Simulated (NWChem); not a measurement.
|  | SMILES | formula | geometry optimised at |
|---|---|---|---|
| A | [CH3][Cd][F] | CH3CdF | PBE0/def2-SVP |
| B | F/C=C\Br | C2H2BrF | PBE0/def2-SVP |
| C | [Se](C)F | CH3FSe | PBE0/def2-SVP |
| D | [OH2]->[Au][I] | AuH2OI | PBE0/def2-SVP |

Question: Rank by vertical ionisation energy (ΔSCF), lowest first, as NWChem gives it at PBE0/def2-SVP; def2 core potentials past Kr.

Answer: D (8.57 eV), C (9.02 eV), B (9.59 eV), A (10.68 eV)
